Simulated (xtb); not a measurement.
# CH2AlF3 (AlH2(CF3)) at GFN2-xTB

Aim: the vertical ionisation energy of CH2AlF3 (AlH2(CF3)) at GFN2-xTB, from 2 runs. 

The results are computed with xtb 6.7.1.

9 further runs of the same task are left out: 9 set aside as unsound or not needed.

## (1) The molecule

The species is CH2AlF3 (7 atoms), meant as a singlet with charge 0. SMILES: `[H][Al]([H])[C](F)(F)F`. The shape comes from GFN1-xTB, which is rough for such elements, and wasn't checked as a minimum.

Bond lengths: Al1–C4 1.987 Å, C4–F5 1.367 Å, C4–F6 1.357 Å, C4–F7 1.364 Å, Al1–H2 1.534 Å, Al1–H3 1.535 Å. Angles: Al1–C4–F5 109.6°, Al1–C4–F6 119.9°, Al1–C4–F7 111.4°, F5–C4–F6 104.9°, F5–C4–F7 104.7°, F6–C4–F7 105.1°, H2–Al1–C4 117.4°, H3–Al1–C4 117.9°, H2–Al1–H3 124.6°.

## (2) Energy and gradient at GFN2-xTB

Contents of start.xyz:

```xyz
7

Al     0.58282     1.01027    -0.01727
H      2.11235     0.93492     0.07309
H     -0.23014     2.31223     0.01276
C     -0.41543    -0.70785    -0.05722
F      0.24835    -1.64111     0.68897
F     -0.66311    -1.31930    -1.24260
F     -1.63483    -0.58916     0.54228
```

Command:

```sh
$ xtb start.xyz --uhf 0 --gfn 2 --json --grad | tee out.txt
```

Standard output:

```text
* xtb version 6.7.1
[...]
          :  # basis functions                  28          :
[...]
          :  # electrons                        30          :
[...]
          :  Hamiltonian                  GFN2-xTB          :
[...]
          :  net charge                          0          :
          :  unpaired electrons                  0          :
[...]
   *** convergence criteria satisfied after 11 iterations ***
[...]
         ::                     SUMMARY                     ::
         :::::::::::::::::::::::::::::::::::::::::::::::::::::
         :: total energy             -18.403769199301 Eh    ::
         :: gradient norm              0.029594296917 Eh/a0 ::
         :: HOMO-LUMO gap              4.533271869966 eV    ::
         ::.................................................::
         :: SCC energy               -18.454094691920 Eh    ::
         :: -> isotropic ES            0.063267041896 Eh    ::
         :: -> anisotropic ES          0.004596089085 Eh    ::
         :: -> anisotropic XC         -0.023761311466 Eh    ::
         :: -> dispersion             -0.002956991843 Eh    ::
         :: repulsion energy           0.050325492619 Eh    ::
         :: add. restraining           0.000000000000 Eh    ::
         :: total charge              -0.000000000000 e     ::
         :::::::::::::::::::::::::::::::::::::::::::::::::::::
[...]
        15        2.0000           -0.4495583             -12.2331 (HOMO)
        16                         -0.2829636              -7.6998 (LUMO)
[...]
     #   Z          covCN         q      C6AA      α(0)
     1  13 Al       2.650     0.466    91.722    19.553
     2   1 H        0.884    -0.100     5.594     3.702
     3   1 H        0.884    -0.101     5.615     3.709
     4   6 C        3.187     0.336    20.948     7.468
     5   9 F        0.811    -0.198    11.216     3.956
     6   9 F        0.793    -0.205    11.282     3.968
     7   9 F        0.806    -0.198    11.210     3.955
[...]
molecular dipole:
                 x           y           z       tot (Debye)
 q only:        0.666       1.166      -0.048
   full:        0.631       1.100      -0.054       3.226
molecular quadrupole (traceless):
[...]
          | TOTAL ENERGY              -18.403769199301 Eh   |
          | GRADIENT NORM               0.029594296917 Eh/α |
          | HOMO-LUMO GAP               4.533271869966 eV   |
           -------------------------------------------------
[...]
```

Standard error:

```text
normal termination of xtb
```

Run time: 0.042 s. Hardware: 1 thread of Intel Xeon Platinum 8259CL at 2.50GHz (Skylake/Cascade Lake), shared host.

## (3) The doublet cation

Contents of .CHRG:

```
1
```

Contents of .UHF:

```
1
```

Contents of mol.coord:

```
$coord
      1.101370179954      1.909133611926     -0.032635570172  al
      3.991762979353      1.766742748435      0.138120082449  h
     -0.434901570321      4.369481437143      0.024112905350  h
     -0.785048923953     -1.337642637316     -0.108130128851  c
      0.469313483051     -3.101248440385      1.301964608083  f
     -1.253096290501     -2.493115676219     -2.348173682460  f
     -3.089380960322     -1.113351043585      1.024760682862  f
$end
```

Command:

```sh
$ xtb --grad --json -P 1 -- mol.coord > xtb.out 2> xtb.err
```

Standard output:

```text
* xtb version 6.7.1
[...]
          :  # basis functions                  28          :
[...]
          :  # electrons                        29          :
[...]
          :  Hamiltonian                  GFN2-xTB          :
[...]
          :  net charge                          1          :
          :  unpaired electrons                  1          :
[...]
   *** convergence criteria satisfied after 18 iterations ***
[...]
         ::                     SUMMARY                     ::
         :::::::::::::::::::::::::::::::::::::::::::::::::::::
         :: total energy             -17.834501919637 Eh    ::
         :: gradient norm              0.099464672448 Eh/a0 ::
         :: HOMO-LUMO gap              4.553913180632 eV    ::
         ::.................................................::
         :: SCC energy               -17.884827412255 Eh    ::
         :: -> isotropic ES            0.182124286673 Eh    ::
         :: -> anisotropic ES          0.002348758698 Eh    ::
         :: -> anisotropic XC         -0.021430093519 Eh    ::
         :: -> dispersion             -0.002298435469 Eh    ::
         :: repulsion energy           0.050325492618 Eh    ::
         :: add. restraining           0.000000000000 Eh    ::
         :: total charge               1.000000000000 e     ::
         :::::::::::::::::::::::::::::::::::::::::::::::::::::
[...]
        15        1.4068           -0.6884293             -18.7331 (HOMO)
        16                         -0.5210761             -14.1792 (LUMO)
[...]
     #   Z          covCN         q      C6AA      α(0)
     1  13 al       2.650     0.623    88.433    19.199
     2   1 h        0.884     0.105     1.746     2.068
     3   1 h        0.884     0.105     1.744     2.067
     4   6 c        3.187     0.373    20.353     7.361
     5   9 f        0.811    -0.071     9.982     3.732
     6   9 f        0.793    -0.066     9.940     3.724
     7   9 f        0.806    -0.069     9.964     3.729
[...]
molecular dipole:
                 x           y           z       tot (Debye)
 q only:        1.029       1.797      -0.051
   full:        1.084       1.889      -0.078       5.540
molecular quadrupole (traceless):
[...]
          | TOTAL ENERGY              -17.834501919637 Eh   |
          | GRADIENT NORM               0.099464672448 Eh/α |
          | HOMO-LUMO GAP               4.553913180632 eV   |
           -------------------------------------------------
[...]
```

Standard error:

```text
normal termination of xtb
```

Wall time 0.042 s (1 thread of Intel Xeon Platinum 8259CL at 2.50GHz (Skylake/Cascade Lake), shared host).

## (4) Results

Level: GFN2-xTB.

```
                                          quantity         value
                     singlet CH2AlF3: total energy  -18.40377 Eh
                    singlet CH2AlF3: dipole moment        3.23 D
                      singlet CH2AlF3: HOMO energy     -12.23 eV
                      singlet CH2AlF3: LUMO energy      -7.70 eV
                    singlet CH2AlF3: HOMO–LUMO gap       4.53 eV
                singlet CH2AlF3: dispersion energy  -7.76 kJ/mol
         singlet CH2AlF3: largest force on an atom    1.077 eV/Å
   singlet CH2AlF3: mean polarisability (D4 model)    46.3 bohr³
                      doublet cation: total energy  -17.83450 Eh
       doublet cation: HOMO energy (partly filled)     -18.73 eV
                       doublet cation: LUMO energy     -14.18 eV
                 doublet cation: dispersion energy  -6.03 kJ/mol
          doublet cation: largest force on an atom    4.453 eV/Å
    doublet cation: mean polarisability (D4 model)    41.9 bohr³
vertical ionisation energy (to the doublet cation)     15.491 eV
```

What this shows: Removing an electron at fixed nuclei costs 15.49 eV (357 kcal/mol). The largest force (singlet CH2AlF3) is 1.08 eV/Å: the shape isn't a stationary point for this species at this level. No empirical shift is applied, and without it xTB methods put this difference several eV too high. Mulliken charges (singlet CH2AlF3) run from -0.20 on F6 to +0.47 on Al1.
